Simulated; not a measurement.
# MgNi2Te3: further runs on a relaxed guess, part 3 of 3

This session takes a relaxed cell of MgNi2Te3 and sets out to compute bands, density of states and charges, tighten the relaxation and test it by its phonons.

DFT PBE, scalar-relativistic, plane waves, PAW. Earlier steps stand in the parts before.

## Step 6: Phonons at the zone centre

File input.yaml:

```yaml
crystal:
  lattice:
    - [4.177520234, 0.0, 0.0]
    - [-2.088760117, 3.6178386475, 0.0]
    - [0.0, 0.0, 21.2739988558]
  atoms:
    - { symbol: Mg, position: [0.3333333333, 0.6666666667, 0.3384153832] }
    - { symbol: Mg, position: [0.6666666667, 0.3333333333, 0.8384153832] }
    - { symbol: Ni, position: [0.3333333333, 0.6666666667, 0.0030289014] }
    - { symbol: Ni, position: [0.3333333333, 0.6666666667, 0.6594374379] }
    - { symbol: Ni, position: [0.6666666667, 0.3333333333, 0.1594374379] }
    - { symbol: Ni, position: [0.6666666667, 0.3333333333, 0.5030289014] }
    - { symbol: Te, position: [0.3333333333, 0.6666666667, 0.121153661] }
    - { symbol: Te, position: [0.3333333333, 0.6666666667, 0.4712029248] }
    - { symbol: Te, position: [0.3333333333, 0.6666666667, 0.7767617691] }
    - { symbol: Te, position: [0.6666666667, 0.3333333333, 0.2767617691] }
    - { symbol: Te, position: [0.6666666667, 0.3333333333, 0.621153661] }
    - { symbol: Te, position: [0.6666666667, 0.3333333333, 0.9712029248] }
basis:
  ecutwfc: 420
kpoints:
  mp_grid: { grid: [12, 12, 2] }
hamiltonian:
  xc: pbe
scf:
  occupations: { method: fermi_dirac, width: 0.15 }
output:
  eigenvalues: true
phonons:
  method: dfpt
```

Command:

```
$ dft run input.yaml --threads 4 --pin off --max-ram 8192MiB --backend cpu --events-out ev --progress --plain --runs-dir out
```

The program printed:

```text
Warning: RAYON_NUM_THREADS=4 ignored (pool sized by the plan → 4); use --threads N
band count auto-derived: 115 (N_el = 188.0; filled up to band 94; 113 by the electrons, moments and atoms)
Engine: dft, aarch64-unknown-linux-gnu
Pseudopotentials: kind: paw
Pseudopotential: Mg, paw, valence charge 10, recommended cutoff 420 eV (normal), Mg.paw
Pseudopotential: Ni, paw, valence charge 18, recommended cutoff 420 eV (normal), Ni.paw
Pseudopotential: Te, paw, valence charge 16, recommended cutoff 420 eV (normal), Te.paw
Functional definition: PBE
  parameter kappa = 0.804
  parameter beta = 0.06672455060314922
  exchange = pbe_x(kappa = kappa, mu = beta*pi^2/3)
  correlation = pbe_c(beta = beta)
Crystal: 12 atoms, lattice volume = 321.527 Å³
Basis set: ecut = 420 eV, 6197 PW (Γ), exchange–correlation on 60×60×288 points (8 copies of the dense FFT grid, shifted against one another)
Bands: 115, of which v1, the nominal top of the filled ones, is band 94 counted from 1 (93 counted from 0)
Symmetry: 12 space group operations
k-points: 86 of 288 (irreducible under 2 space group operations, time reversal used)
Non-local potential: Mg, projectors of the file, l = 0: 3, l = 1: 2, l = 2: 1
Non-local potential: Ni, projectors of the file, l = 0: 3, l = 1: 2, l = 2: 3, l = 3: 1
Non-local potential: Te, projectors of the file, l = 0: 2, l = 1: 2, l = 2: 2, l = 3: 2
PAW form: soft (Blöchl's): semilocal exchange-correlation on the pseudo side does not see the compensation charge
PAW one-centre angular grid: Mg, 110 points (default); XC on 64 Gauss nodes
PAW one-centre angular grid: Ni, 590 points (default); XC on 64 Gauss nodes
PAW one-centre angular grid: Te, 590 points (default); XC on 64 Gauss nodes
Initial density: superposition of atomic densities (neutral atoms: chi_scale 0, normalization atom), corrected by the library's trained network
Initial wavefunctions: pseudopotential atomic-orbital guess
Functional: x = pbe(κ = 0.804, μ = 0.2195149727645171), c = pbe(β = 0.06672455060314922)
SCF iter   1: F=—  HF=-69089.195954 eV  |F-HF|=—  |Δ(HF+E_count)|=         —  Δρ=5.05e-3  dr2=9.03e-2  ethr=1.77e-3  ⟨swp⟩=6.4  Hψ=37937  notcnv=0  defer=258
preconditioner: auto → LDOS  [metal: Δε(μ)=0.010 eV  Ē_g=7.712 eV  σ=0.150 eV  W_gap=0.02  n_scr=94 (ndim 8)  ℏωp=18.5 eV  f_vac=0.093  D(μ)=10.69/eV (n_scr^D=82)  β→1.0]
SCF iter   2: F=—  HF=-69089.188778 eV  |F-HF|=—  |Δ(HF+E_count)|=   7.18e-3  Δρ=2.08e-3  dr2=1.15e-2  ethr=4.80e-5  ⟨swp⟩=2.2  Hψ=14583  notcnv=0  defer=270
SCF iter   3: F=—  HF=-69089.189253 eV  |F-HF|=—  |Δ(HF+E_count)|=   4.76e-4  Δρ=1.84e-3  dr2=9.24e-3  ethr=6.10e-6  ⟨swp⟩=2.0  Hψ=17092  notcnv=0  defer=270
SCF iter   4: F=—  HF=-69089.188494 eV  |F-HF|=—  |Δ(HF+E_count)|=   7.60e-4  Δρ=5.90e-4  dr2=9.39e-4  ethr=4.92e-6  ⟨swp⟩=2.0  Hψ=11304  notcnv=0  defer=270
SCF iter   5: F=—  HF=-69089.188503 eV  |F-HF|=—  |Δ(HF+E_count)|=   8.98e-6  Δρ=1.45e-4  dr2=6.26e-5  ethr=4.99e-7  ⟨swp⟩=1.8  Hψ=9580  notcnv=0  defer=270
SCF iter   6: F=—  HF=-69089.188508 eV  |F-HF|=—  |Δ(HF+E_count)|=   5.86e-6  Δρ=1.00e-4  dr2=3.17e-5  ethr=3.33e-8  ⟨swp⟩=2.2  Hψ=11604  notcnv=0  defer=270
SCF iter   7: F=—  HF=-69089.188506 eV  |F-HF|=—  |Δ(HF+E_count)|=   2.03e-6  Δρ=3.11e-5  dr2=3.40e-6  ethr=1.68e-8  ⟨swp⟩=1.0  Hψ=9379  notcnv=0  defer=270
SCF iter   8: F=—  HF=-69089.188295 eV  |F-HF|=—  |Δ(HF+E_count)|=   2.12e-4  Δρ=8.94e-6  dr2=3.02e-7  ethr=1.81e-9  ⟨swp⟩=1.6  Hψ=9544  notcnv=0  defer=270
SCF iter   9: F=—  HF=-69089.188295 eV  |F-HF|=—  |Δ(HF+E_count)|=   3.18e-8  Δρ=2.09e-6  dr2=1.09e-8  ethr=1.60e-10  ⟨swp⟩=1.2  Hψ=9531  notcnv=0  defer=270
SCF iter  10: F=—  HF=-69089.188295 eV  |F-HF|=—  |Δ(HF+E_count)|=   6.55e-9  Δρ=1.33e-6  dr2=5.79e-9  ethr=5.79e-12  ⟨swp⟩=2.0  Hψ=13857  notcnv=0  defer=270
SCF iter  11: F=—  HF=-69089.188295 eV  |F-HF|=—  |Δ(HF+E_count)|=  7.42e-10  Δρ=3.34e-7  dr2=4.87e-10  ethr=3.08e-12  ⟨swp⟩=1.0  Hψ=9379  notcnv=0  defer=270
SCF iter  12: F=-69089.188295 eV  HF=-69089.188295 eV  |F-HF|=1.46e-11  |Δ(HF+E_count)|=  2.91e-11  Δρ=4.85e-8  dr2=7.58e-12  ethr=1.00e-12  ⟨swp⟩=12.9  Hψ=60959  notcnv=0
SCF 1 converged in 12 iterations: F = -69089.188295 eV  dr2 = 7.58e-12
DFPT response loops at Γ: preconditioner auto → Kerker (q_TF=auto, 2.495 Å⁻¹) (partly filled bands, converged f_vac=0.091); β = 1.00, the filter's whole step (`scf.mixing.beta` (0.50) is not read by the response loops under this deck's `scf.mixing.preconditioner`; to damp them name `kerker` or `kerker_dos`, under which they read `scf.mixing.beta`, and type it under 1.00, their step now; both keys bind the ground state too); Broyden in place of MSR1
the run's response loops start from zero, take more passes and end by a threshold: the memory limit or budget leaves too little room for the subspace of the ground state's own states beside the solves, or none could be made (phonons.method)
```

Run time: 49 min. Hardware: 4 threads of Arm Neoverse V1, shared host.

Time ran out before the run ended; nothing from it is used below.

## Step 7: What came out

The summary covers parts 1 to 3.

```
                 quantity                 value
                      gap          none (metal)
states at the Fermi level  9.92 per eV per cell
```

There is no gap at this level. Of the projected weight within 0.25 eV of the Fermi level, the largest part is Ni 3d (52 %) and Te 5p (45 %). These runs have no spin-orbit coupling; with Te it would split and shift bands. Spin polarisation is off in the runs that give these values; a magnetic solution could lie lower.
